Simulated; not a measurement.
# ZrBiAu2Cl2: what a guessed cell relaxes into, part 3 of 3

The task: take a trial cell of ZrBiAu2Cl2 to zero force and stress.

DFT PBE+D3(BJ), scalar-relativistic, plane waves, PAW. Earlier steps stand in the parts before.

## 5. Spin check on a coarse mesh

The input, input.yaml:

```yaml
crystal:
  lattice:
    - [3.2476683478, 0.0, 0.0]
    - [-1.6238341739, 2.8125632923, 0.0]
    - [0.0, 0.0, 14.1817074965]
  atoms:
    - { symbol: Zr, position: [0.0, 0.0, 0.6295826509] }
    - { symbol: Bi, position: [0.0, 0.0, 0.1318885387] }
    - { symbol: Au, position: [0.3333333333, 0.6666666667, 0.9600740691], spin: 1.0 }
    - { symbol: Au, position: [0.3333333333, 0.6666666667, 0.3022627388], spin: 1.0 }
    - { symbol: Cl, position: [0.3333333333, 0.6666666667, 0.5019376749] }
    - { symbol: Cl, position: [0.6666666667, 0.3333333333, 0.7571642976] }
basis:
  ecutwfc: 420
kpoints:
  mp_grid: { grid: [6, 6, 2] }
hamiltonian:
  xc: pbe
  dispersion: d3bj
scf:
  occupations: { method: gaussian, width: 0.1 }
  lower_state_search: "off"
output:
  forces: true
  stress: true
  eigenvalues: true
  populations: true
magnetization:
  spin_polarized: true
```

The run is started by

```sh
> dft run input.yaml --threads 1 --pin off --max-ram 2560MiB --backend cpu --events-out ev --progress --plain --runs-dir out
```

Output, cut to the lines that bear on the results:

```text
[...]
SCF converged after 21 iterations
Magnetization: 0.0001 μB (39.5001 up, 39.4999 down)
Absolute magnetization: 0.0001 μB (∫|ρ↑−ρ↓|, with the PAW one-centre terms)
Spin contamination: 0.0000 ħ² per cell (⟨S²⟩ above its minimum at these occupations)
[...]
       -0.000000       0.003202       0.000000
       -0.000000       0.000000       0.143427
  P = ⅓ Tr σ = 0.0499 GPa (0.499 kbar)
--- Band table (eV; the first three rows and the last of 28) ---
[...]
--- Löwdin populations: 6 sites ---
  site symbol       q [e]    m [muB]
     0     Zr     11.5964    -0.0000
     1     Bi     14.9910     0.0001
     2     Au     18.8828     0.0000
     3     Au     18.8458     0.0000
     4     Cl      7.1375    -0.0000
     5     Cl      7.1393    -0.0000
  spilling = 0.005154 (of n_electrons = 79.000000)
```

Wall time 32 s (1 thread of Arm Neoverse V2, shared host); peak memory 0.46 GiB.

Per atom:

| atom | Löwdin electrons |
| --- | --- |
| Zr1 | 11.60 |
| Bi2 | 14.99 |
| Au3 | 18.88 |
| Au4 | 18.85 |
| Cl5 | 7.14 |
| Cl6 | 7.14 |

The Löwdin counts miss 0.41 of the 79 electrons, which the atomic orbitals do not span, so they are no charges.

The same cell is solved with trial moments on Au. The largest site moment that stays is 0.00 μB and the cell's total 0.00 μB. The workflow keeps spin only above 0.25 μB on a site, so the next run goes without spin.

## 6. Full relaxation

The end of the coarse run is made exact in the group found at a tolerance of 0.06 Å and reduced to its primitive cell.

The input, input.yaml:

```yaml
crystal:
  lattice:
    - [3.2476683478, 0.0, 0.0]
    - [-1.6238341739, 2.8125632923, 0.0]
    - [0.0, 0.0, 14.1817074965]
  atoms:
    - { symbol: Zr, position: [0.0, 0.0, 0.6295826509] }
    - { symbol: Bi, position: [0.0, 0.0, 0.1318885387] }
    - { symbol: Au, position: [0.3333333333, 0.6666666667, 0.9600740691] }
    - { symbol: Au, position: [0.3333333333, 0.6666666667, 0.3022627388] }
    - { symbol: Cl, position: [0.3333333333, 0.6666666667, 0.5019376749] }
    - { symbol: Cl, position: [0.6666666667, 0.3333333333, 0.7571642976] }
basis:
  ecutwfc: 420
kpoints:
  mp_grid: { grid: [12, 12, 4] }
hamiltonian:
  xc: pbe
  dispersion: d3bj
scf:
  occupations: { method: gaussian, width: 0.1 }
output:
  forces: true
  stress: true
  eigenvalues: true
relax:
  adjacent_minimum: "off"
  f_tol: 0.01
  max_steps: 80
  cell: { stress_tol: 0.05 }
```

The run is started by

```sh
> dft run input.yaml --threads 1 --pin off --max-ram 2560MiB --backend cpu --events-out ev --progress --plain --runs-dir out
```

Output:

```text
Warning: RAYON_NUM_THREADS=1 ignored (pool sized by the plan → 1); use --threads N
[... 11 set-up lines as earlier in the session ...]
Crystal: 6 atoms, lattice volume = 129.540 Å³
Basis set: ecut = 420 eV, 2603 PW (Γ), exchange–correlation on 48×48×192 points (8 copies of the dense FFT grid, shifted against one another)
Bands: 48, of which v1, the nominal top of the filled ones, is band 40 counted from 1 (39 counted from 0)
[... 1 set-up line as earlier in the session ...]
Space group: P3m1 (ITA 156), of the structure as read, at distance tolerance 5.1e-5 Å
k-points: 69 of 576 (time reversal used)
[... 12 set-up lines as earlier in the session ...]
SCF iter   1: F=—  HF=-45043.795622 eV  |F-HF|=—  |Δ(HF+E_count)|=         —  Δρ=7.25e-3  dr2=1.25e0  ethr=1.77e-3  ⟨swp⟩=7.2  Hψ=12122  notcnv=0
preconditioner: auto → LDOS  [metal: Δε(μ)=0.041 eV  Ē_g=11.677 eV  σ=0.100 eV  W_gap=0.23  n_scr=40 (ndim 8)  ℏωp=24.2 eV  f_vac=0.013  D(μ)=2.37/eV (n_scr^D=8)  β→1.0]
SCF iter   2: F=—  HF=-45043.759294 eV  |F-HF|=—  |Δ(HF+E_count)|=   3.63e-2  Δρ=3.40e-3  dr2=2.24e-1  ethr=1.58e-3  ⟨swp⟩=1.0  Hψ=3866  notcnv=0  defer=5
SCF iter   3: F=—  HF=-45043.749590 eV  |F-HF|=—  |Δ(HF+E_count)|=   9.70e-3  Δρ=9.66e-4  dr2=7.40e-3  ethr=2.84e-4  ⟨swp⟩=1.3  Hψ=3201  notcnv=0  defer=69
SCF iter   4: F=—  HF=-45043.749012 eV  |F-HF|=—  |Δ(HF+E_count)|=   5.78e-4  Δρ=1.97e-4  dr2=2.03e-4  ethr=9.37e-6  ⟨swp⟩=2.0  Hψ=3760  notcnv=0  defer=69
SCF iter   5: F=—  HF=-45043.749008 eV  |F-HF|=—  |Δ(HF+E_count)|=   3.50e-6  Δρ=8.15e-5  dr2=3.60e-5  ethr=2.57e-7  ⟨swp⟩=2.2  Hψ=4408  notcnv=0  defer=69
SCF iter   6: F=—  HF=-45043.749001 eV  |F-HF|=—  |Δ(HF+E_count)|=   6.67e-6  Δρ=2.18e-5  dr2=5.55e-6  ethr=4.56e-8  ⟨swp⟩=2.2  Hψ=4365  notcnv=0  defer=33
SCF iter   7: F=—  HF=-45043.749001 eV  |F-HF|=—  |Δ(HF+E_count)|=   2.59e-7  Δρ=7.71e-6  dr2=4.65e-7  ethr=7.03e-9  ⟨swp⟩=1.3  Hψ=3179  notcnv=0  defer=32
SCF iter   8: F=-45043.749001 eV  HF=-45043.749001 eV  |F-HF|=3.80e-8  |Δ(HF+E_count)|=   3.41e-8  Δρ=2.94e-6  dr2=4.65e-8  ethr=1.27e-10  ⟨swp⟩=10.1  Hψ=13340  notcnv=0
SCF 1 converged in 8 iterations: F = -45043.749001 eV  dr2 = 4.65e-8
relax step   1: F+E_penalty+E_count = -45043.74900109 eV  Δ(F+E_penalty+E_count) = +0.000e0 eV  max|allowed force component| = 1.173e-1 eV/Å  Δτ_max = 0.0000 Å  P = -0.089 GPa  Ω = 129.540 Å³  (8 SCF iters, dr2 threshold 1.00e-7 eV, accepted)
Crystal: 6 atoms, lattice volume = 128.572 Å³
Basis set: ecut = 420 eV, 2581 PW (Γ), exchange–correlation on 48×48×192 points (8 copies of the dense FFT grid, shifted against one another)
[... 2 set-up lines as earlier in the session ...]
iter 1 solved again at ethr=3.98e-5 eV; its pass at ethr=3.10e-3 eV (dr2=3.14e-2 eV) is discarded
SCF iter   1: F=—  HF=-45043.770658 eV  |F-HF|=—  |Δ(HF+E_count)|=         —  Δρ=2.94e-3  dr2=3.14e-2  ethr=3.98e-5  ⟨swp⟩=1.0  Hψ=16774  notcnv=0
preconditioner: auto → LDOS  [metal: Δε(μ)=0.044 eV  Ē_g=11.595 eV  σ=0.100 eV  W_gap=0.24  n_scr=40 (ndim 8)  ℏωp=24.3 eV  f_vac=0.012  D(μ)=3.19/eV (n_scr^D=8)  β→1.0]
SCF iter   2: F=—  HF=-45043.769351 eV  |F-HF|=—  |Δ(HF+E_count)|=   1.31e-3  Δρ=2.02e-3  dr2=1.42e-2  ethr=3.97e-5  ⟨swp⟩=2.0  Hψ=5625  notcnv=0
SCF iter   3: F=—  HF=-45043.766339 eV  |F-HF|=—  |Δ(HF+E_count)|=   3.01e-3  Δρ=5.52e-4  dr2=1.41e-3  ethr=1.80e-5  ⟨swp⟩=2.0  Hψ=5134  notcnv=0
SCF iter   4: F=—  HF=-45043.766184 eV  |F-HF|=—  |Δ(HF+E_count)|=   1.55e-4  Δρ=1.95e-4  dr2=2.02e-4  ethr=1.78e-6  ⟨swp⟩=2.0  Hψ=4235  notcnv=0
SCF iter   5: F=—  HF=-45043.766133 eV  |F-HF|=—  |Δ(HF+E_count)|=   5.08e-5  Δρ=6.64e-5  dr2=2.10e-5  ethr=2.56e-7  ⟨swp⟩=2.2  Hψ=4489  notcnv=0
SCF iter   6: F=—  HF=-45043.766131 eV  |F-HF|=—  |Δ(HF+E_count)|=   2.30e-6  Δρ=2.13e-5  dr2=3.45e-6  ethr=2.66e-8  ⟨swp⟩=2.1  Hψ=4442  notcnv=0
SCF iter   7: F=-45043.766130 eV  HF=-45043.766130 eV  |F-HF|=1.13e-7  |Δ(HF+E_count)|=   1.38e-7  Δρ=4.80e-6  dr2=1.39e-7  ethr=7.59e-10  ⟨swp⟩=6.1  Hψ=12708  notcnv=0
SCF 2 converged in 7 iterations: F = -45043.766130 eV  dr2 = 1.39e-7
relax step   2: F+E_penalty+E_count = -45043.76613030 eV  Δ(F+E_penalty+E_count) = -1.713e-2 eV  max|allowed force component| = 5.915e-2 eV/Å  Δτ_max = 0.0431 Å  P = +0.040 GPa  Ω = 128.572 Å³  energy of the carried Pulay correction = +1.884e-4 eV  (7 SCF iters, dr2 threshold 6.00e-7 eV, accepted)
Crystal: 6 atoms, lattice volume = 128.834 Å³
iter 1 solved again at ethr=2.37e-5 eV; its pass at ethr=3.10e-3 eV (dr2=1.87e-2 eV) is discarded
SCF iter   1: F=—  HF=-45043.768219 eV  |F-HF|=—  |Δ(HF+E_count)|=         —  Δρ=9.87e-4  dr2=1.88e-2  ethr=2.37e-5  ⟨swp⟩=2.3  Hψ=13435  notcnv=0
preconditioner: auto → LDOS  [metal: Δε(μ)=0.022 eV  Ē_g=11.612 eV  σ=0.100 eV  W_gap=0.12  n_scr=40 (ndim 8)  ℏωp=24.3 eV  f_vac=0.013  D(μ)=3.11/eV (n_scr^D=8)  β→1.0]
SCF iter   2: F=—  HF=-45043.767550 eV  |F-HF|=—  |Δ(HF+E_count)|=   6.69e-4  Δρ=7.16e-4  dr2=2.02e-3  ethr=2.37e-5  ⟨swp⟩=2.0  Hψ=4529  notcnv=0
SCF iter   3: F=—  HF=-45043.767146 eV  |F-HF|=—  |Δ(HF+E_count)|=   4.04e-4  Δρ=1.44e-4  dr2=9.38e-5  ethr=2.55e-6  ⟨swp⟩=2.0  Hψ=4666  notcnv=0
SCF iter   4: F=—  HF=-45043.767081 eV  |F-HF|=—  |Δ(HF+E_count)|=   6.54e-5  Δρ=4.00e-5  dr2=1.00e-5  ethr=1.19e-7  ⟨swp⟩=2.0  Hψ=5436  notcnv=0
SCF iter   5: F=—  HF=-45043.767080 eV  |F-HF|=—  |Δ(HF+E_count)|=   6.70e-7  Δρ=1.25e-5  dr2=2.24e-6  ethr=1.27e-8  ⟨swp⟩=1.1  Hψ=3344  notcnv=0
SCF iter   6: F=-45043.767080 eV  HF=-45043.767080 eV  |F-HF|=1.88e-7  |Δ(HF+E_count)|=   1.45e-7  Δρ=4.56e-6  dr2=2.01e-7  ethr=2.77e-10  ⟨swp⟩=4.5  Hψ=12282  notcnv=0
SCF 3 converged in 6 iterations: F = -45043.767080 eV  dr2 = 2.01e-7
relax step   3: F+E_penalty+E_count = -45043.76707971 eV  Δ(F+E_penalty+E_count) = -9.494e-4 eV  max|allowed force component| = 1.612e-2 eV/Å  Δτ_max = 0.0090 Å  P = +0.067 GPa  Ω = 128.834 Å³  energy of the carried Pulay correction = +1.373e-4 eV  (6 SCF iters, dr2 threshold 2.19e-7 eV, accepted)
Crystal: 6 atoms, lattice volume = 129.102 Å³
iter 1 solved again at ethr=2.47e-6 eV; its pass at ethr=3.10e-3 eV (dr2=1.95e-3 eV) is discarded
SCF iter   1: F=—  HF=-45043.767663 eV  |F-HF|=—  |Δ(HF+E_count)|=         —  Δρ=6.01e-4  dr2=2.08e-3  ethr=2.47e-6  ⟨swp⟩=2.2  Hψ=13329  notcnv=0
preconditioner: auto → LDOS  [metal: Δε(μ)=0.004 eV  Ē_g=11.596 eV  σ=0.100 eV  W_gap=0.02  n_scr=40 (ndim 8)  ℏωp=24.2 eV  f_vac=0.014  D(μ)=3.26/eV (n_scr^D=8)  β→1.0]
SCF iter   2: F=—  HF=-45043.767651 eV  |F-HF|=—  |Δ(HF+E_count)|=   1.20e-5  Δρ=6.51e-4  dr2=1.43e-3  ethr=2.47e-6  ⟨swp⟩=2.0  Hψ=5910  notcnv=0
SCF iter   3: F=—  HF=-45043.767319 eV  |F-HF|=—  |Δ(HF+E_count)|=   3.32e-4  Δρ=1.06e-4  dr2=3.28e-5  ethr=1.81e-6  ⟨swp⟩=2.0  Hψ=4642  notcnv=0
SCF iter   4: F=—  HF=-45043.767248 eV  |F-HF|=—  |Δ(HF+E_count)|=   7.11e-5  Δρ=3.89e-5  dr2=6.15e-6  ethr=4.15e-8  ⟨swp⟩=2.0  Hψ=4662  notcnv=0
SCF iter   5: F=—  HF=-45043.767247 eV  |F-HF|=—  |Δ(HF+E_count)|=   7.33e-7  Δρ=1.26e-5  dr2=9.11e-7  ethr=7.78e-9  ⟨swp⟩=2.1  Hψ=4301  notcnv=0
SCF iter   6: F=—  HF=-45043.767247 eV  |F-HF|=—  |Δ(HF+E_count)|=   8.48e-8  Δρ=3.81e-6  dr2=9.15e-8  ethr=1.15e-9  ⟨swp⟩=2.2  Hψ=4680  notcnv=0
SCF iter   7: F=-45043.767247 eV  HF=-45043.767247 eV  |F-HF|=3.64e-10  |Δ(HF+E_count)|=   3.71e-9  Δρ=8.70e-7  dr2=9.70e-10  ethr=5.89e-11  ⟨swp⟩=4.2  Hψ=10534  notcnv=0
SCF 4 converged in 7 iterations: F = -45043.767247 eV  dr2 = 9.70e-10
relax step   4: F+E_penalty+E_count = -45043.76724705 eV  Δ(F+E_penalty+E_count) = -1.673e-4 eV  max|allowed force component| = 6.427e-3 eV/Å  Δτ_max = 0.0081 Å  P = +0.008 GPa  Ω = 129.102 Å³  energy of the carried Pulay correction = +8.507e-5 eV  (7 SCF iters, dr2 threshold 4.65e-8 eV, accepted)
Basis set: ecut = 420 eV, 2581 PW (Γ), exchange–correlation on 48×48×200 points (8 copies of the dense FFT grid, shifted against one another)
[... 1 set-up line as earlier in the session ...]
iter 1 solved again at ethr=2.57e-7 eV; its pass at ethr=3.10e-3 eV (dr2=2.03e-4 eV) is discarded
SCF iter   1: F=—  HF=-45043.767050 eV  |F-HF|=—  |Δ(HF+E_count)|=         —  Δρ=1.05e-4  dr2=4.69e-7  ethr=2.57e-7  ⟨swp⟩=3.9  Hψ=20788  notcnv=0
preconditioner: auto → LDOS  [metal: Δε(μ)=0.002 eV  Ē_g=11.593 eV  σ=0.100 eV  W_gap=0.01  n_scr=40 (ndim 8)  ℏωp=24.2 eV  f_vac=0.014  D(μ)=3.27/eV (n_scr^D=8)  β→1.0]
SCF iter   2: F=—  HF=-45043.767189 eV  |F-HF|=—  |Δ(HF+E_count)|=   1.39e-4  Δρ=5.14e-6  dr2=2.18e-8  ethr=5.94e-10  ⟨swp⟩=3.0  Hψ=6703  notcnv=0
SCF iter   3: F=—  HF=-45043.767189 eV  |F-HF|=—  |Δ(HF+E_count)|=   4.49e-9  Δρ=1.69e-6  dr2=6.25e-9  ethr=2.76e-11  ⟨swp⟩=2.0  Hψ=6038  notcnv=0
SCF iter   4: F=—  HF=-45043.767189 eV  |F-HF|=—  |Δ(HF+E_count)|=  1.09e-10  Δρ=4.64e-7  dr2=5.23e-10  ethr=7.91e-12  ⟨swp⟩=2.0  Hψ=5691  notcnv=0
SCF iter   5: F=—  HF=-45043.767189 eV  |F-HF|=—  |Δ(HF+E_count)|=  7.28e-11  Δρ=1.19e-7  dr2=7.32e-11  ethr=1.00e-12  ⟨swp⟩=6.4  Hψ=12942  notcnv=0
SCF iter   6: F=-45043.767189 eV  HF=-45043.767189 eV  |F-HF|=1.46e-11  |Δ(HF+E_count)|=  7.28e-12  Δρ=4.65e-8  dr2=8.59e-12  ethr=1.00e-12  ⟨swp⟩=4.0  Hψ=10050  notcnv=0
SCF 5 converged in 6 iterations: F = -45043.767189 eV  dr2 = 8.59e-12
relax step   5: F+E_penalty+E_count = -45043.76718870 eV  Δ(F+E_penalty+E_count) = +5.836e-5 eV  max|allowed force component| = 6.438e-3 eV/Å  Δτ_max = 0.0000 Å  P = +0.008 GPa  Ω = 129.102 Å³  stress off target by 1.06e-2 GPa  SCF on the basis re-selected at this cell (its energy is not comparable with the rows above)  (6 SCF iters)
basis re-selected at this cell: Δ(F+E_penalty+E_count) = +5.836e-5 eV, ΔP = +0.000 GPa vs the last step (what re-selecting the basis moved, of the pressure what is left beyond the Pulay correction that the steps carried, after the strain that the cell walked since its last selection, with what the two solves' SCF thresholds leave and, on support functions, any second-order correction that the steps lacked; it is no measure of the basis error at this ecutwfc). The dense FFT grid was sized anew with the basis: this SCF ran on 24×24×100 points, the steps before it on 24×24×96, so part of this shift can come from that change (see relax.cell in the input reference). This SCF's stress stands 1.06e-2 GPa from its target on what of the cell is left free (relax.cell.stress_tol is 5.00e-2 GPa) and its largest allowed force component is 6.44e-3 eV/Å (relax.f_tol is 1.00e-2 eV/Å): within both
SCF converged after 6 iterations
Free energy (F): -45043.767189 eV
Harris-Foulkes:  -45043.767189 eV  (|F-HF|=1.46e-11)
Internal energy: -45043.750819 eV  (E = F + TS)
E sigma→0 (E₀):  -45043.759004 eV
Entropy (-TS):   -0.016370 eV (-2.728 meV/atom)
Fermi energy:    12.881738 eV
--- Per-component energies (eV) ---
  E_band       = -823.161639
  E_kinetic    = 2174.141916
  E_local      = -8836.277155  (includes V_loc(G=0)·N_el)
  E_nonlocal   = 847.173215
  E_hartree    = 3604.549882
  E_xc         = -984.954584
  E_vxc        = -1131.918183  (∫ρ·V_xc dr)
  E_paw        = -34350.098790  (= ΣΔE_a)
  E_vpaw       = -1085.383940  (= ΣTr[D̂ρ^β])
  E_aug_tail   = 0.002627  (compensation charges beyond the density's cutoff)
  E_ewald      = -7495.635241
  E_disp       = -2.652689  (pairwise vdW)
  E_smearing   = -0.016370  (= −TS)
  E_closure    = -0.000000  (closes the sum)
  Σ components = -45043.767189   (vs F -45043.767189, Δ=0.00e0)
--- Forces (eV/Å), atoms counted from 1 ---
  atom   1  Zr     0.00000000     0.00000000    -0.00251712
  atom   2  Bi    -0.00000000    -0.00000000    -0.00214126
  atom   3  Au     0.00000000    -0.00000000    -0.00210033
  atom   4  Au     0.00000000    -0.00000000     0.00334465
  atom   5  Cl     0.00000000    -0.00000000     0.00643754
  atom   6  Cl     0.00000000     0.00000000    -0.00302383
  max |Σ_I F_I| component: 3.51e-7 eV/Å
--- Stress (GPa, compression-positive) ---
        0.010631       0.000000       0.000000
        0.000000       0.010631       0.000000
        0.000000       0.000000       0.004022
  P = ⅓ Tr σ = 0.0084 GPa (0.084 kbar)
--- Band table (eV; the first three rows and the last of 69) ---
  k-point 0: bands = ["-92.1506", "-92.0330", "-43.6523", "-43.5599", "-43.5599", "-43.5179", "-43.4505", "-43.4505", "-36.5909", "-14.8907", "-14.2731", "-14.2731", "-10.5328", "-10.4965", "-10.4965", "-10.2988", "-10.2988", "-4.9808", "-4.4080", "-1.1132", "5.3810", "5.7051", "7.1818", "7.4449", "8.4309", "8.8066", "8.8066", "9.1385", "9.1385", "9.2377", "9.2377", "9.5968", "9.5968", "9.8816", "9.8816", "9.9736", "9.9736", "9.9804", "11.8999", "12.9103", "13.6795", "13.6795", "15.5489", "15.5489", "16.2422", "18.0398", "18.1737", "19.4253"]
  k-point 1: bands = ["-92.1506", "-92.0330", "-43.6523", "-43.5599", "-43.5599", "-43.5179", "-43.4505", "-43.4505", "-36.5909", "-14.8907", "-14.2731", "-14.2731", "-10.5328", "-10.4965", "-10.4965", "-10.2988", "-10.2988", "-4.9808", "-4.4080", "-1.1131", "5.2736", "5.9183", "6.9407", "7.5396", "8.4216", "8.8068", "8.8068", "9.1383", "9.1383", "9.2371", "9.2371", "9.5972", "9.5972", "9.8852", "9.8852", "9.9702", "9.9702", "10.2103", "11.5234", "13.1022", "13.6795", "13.6795", "15.5490", "15.5490", "16.4528", "17.6885", "18.1864", "19.4247"]
  k-point 2: bands = ["-92.1506", "-92.0330", "-43.6523", "-43.5599", "-43.5599", "-43.5179", "-43.4505", "-43.4505", "-36.5909", "-14.8907", "-14.2731", "-14.2731", "-10.5328", "-10.4965", "-10.4965", "-10.2988", "-10.2988", "-4.9808", "-4.4081", "-1.1130", "5.2083", "6.1550", "6.6846", "7.5859", "8.4138", "8.8070", "8.8070", "9.1381", "9.1381", "9.2364", "9.2364", "9.5976", "9.5976", "9.8892", "9.8892", "9.9665", "9.9665", "10.6173", "11.0234", "13.2356", "13.6795", "13.6795", "15.5491", "15.5491", "16.9799", "17.0495", "18.1889", "19.4242"]
  k-point 68: bands = ["-92.1491", "-92.0315", "-43.6471", "-43.5910", "-43.5908", "-43.5126", "-43.4816", "-43.4815", "-36.4809", "-14.8450", "-14.8445", "-14.6412", "-10.4148", "-10.4115", "-10.3562", "-10.3513", "-10.3131", "-3.8539", "-3.6883", "3.1041", "6.2793", "6.3294", "6.3302", "6.8880", "7.1871", "7.3005", "7.9984", "8.0537", "8.3547", "9.0099", "9.2506", "9.2529", "9.3606", "9.4430", "9.5884", "9.6244", "10.8214", "10.8761", "13.3837", "13.4689", "13.8492", "14.0583", "15.4165", "15.6763", "15.9120", "16.1381", "16.9504", "17.5299"]
--- Relaxed structure (4 steps of the walk, 4 accepted, 1 SCFs on fresh bases) ---
  F+E_penalty+E_count = -45043.76718870 eV   max|allowed force component| = 6.438e-3 eV/Å   (the final SCF, on the basis selected at the relaxed cell)
  cell:  # Å, volume = 129.1017 Å³
    - [3.211968028523238, -2.6423544314832805e-18, 3.291063802146483e-18]
    - [-1.605984014261619, 2.7816459088445455, -1.6455319010732364e-18]
    - [1.4371203951800408e-17, 3.742630242763615e-32, 14.449703385312423]
  atoms:
    - { symbol: Zr, position: [-1.2138395094302326e-17, -2.1587669922548876e-17, 0.6299353030483708] }
    - { symbol: Bi, position: [-1.2424603438320032e-17, -2.1587669922548912e-17, 0.13172992610876033] }
    - { symbol: Au, position: [0.3333333333333333, 0.6666666666666666, 0.9576011439843383] }
    - { symbol: Au, position: [0.3333333333333333, 0.6666666666666666, 0.30391636996212645] }
    - { symbol: Cl, position: [0.3333333333333333, 0.6666666666666666, 0.5037259643891296] }
    - { symbol: Cl, position: [0.6666666666666667, 0.3333333333333333, 0.7560012625072738] }
```

Run time: 2.8 min. Hardware: 1 thread of Arm Neoverse V2, shared host; peak memory 0.61 GiB.

The steps of the relaxation:

```
step  energy from step 1 (eV/cell)  largest force component (eV/Å)  pressure (GPa)  volume (Å³)
   1                        0.0000                          0.1173           -0.09       129.54
   2                       -0.0171                          0.0591            0.04       128.57
   3                       -0.0181                          0.0161            0.07       128.83
   4                       -0.0182                          0.0064            0.01       129.10
   5                       -0.0182                          0.0064            0.01       129.10
```

Step 1 is the start. Step 5 repeats the geometry before it on a plane-wave basis chosen anew for that cell, so its energy need not be comparable with the rows above.

|  | before | after | change |
| --- | --- | --- | --- |
| a (Å) | 3.248 | 3.212 | -1.1 % |
| b (Å) | 3.248 | 3.212 | -1.1 % |
| c (Å) | 14.182 | 14.450 | +1.9 % |
| volume (Å³/atom) | 21.59 | 21.52 | -0.3 % |
| shortest distance (Å) | 2.606 | 2.599 | -0.2 % |
| space group (0.01 Å) | P3m1 | P3m1 | same |

Forces and stress were held to the start's 6 operations: a distortion of lower symmetry was not tested.

## 7. Results

The summary covers parts 1 to 3. Changes of volume or cell count from the first structure of part 1.

| quantity | value |
| --- | --- |
| symmetry at the end (tolerance 0.05 Å) | space group P3m1 (No. 156) |
| conventional cell | a = 3.212 Å, b = 3.212 Å, c = 14.450 Å, α = 90.00°, β = 90.00°, γ = 120.00° |
| volume | 21.52 Å³/atom |
| energy over the elements (uncorrected; H, N, O, F and Cl as molecules) | -0.59 eV/atom |
| gap on the mesh | none (metal) |

The space group P3m1 (No. 156) is kept, and the volume per atom grows by 1.2 % from the first guess. It lies below the elements, which doesn't yet make it stable: competing phases were not computed in this session. No finished test with a distortion of lower symmetry is shown, so the end may be a saddle point. The runs treat Au, Bi without spin-orbit coupling. A spin-polarised run here lost its starting moments, which speaks against magnetism, though one start doesn't rule it out. Other magnetic orders were not searched.
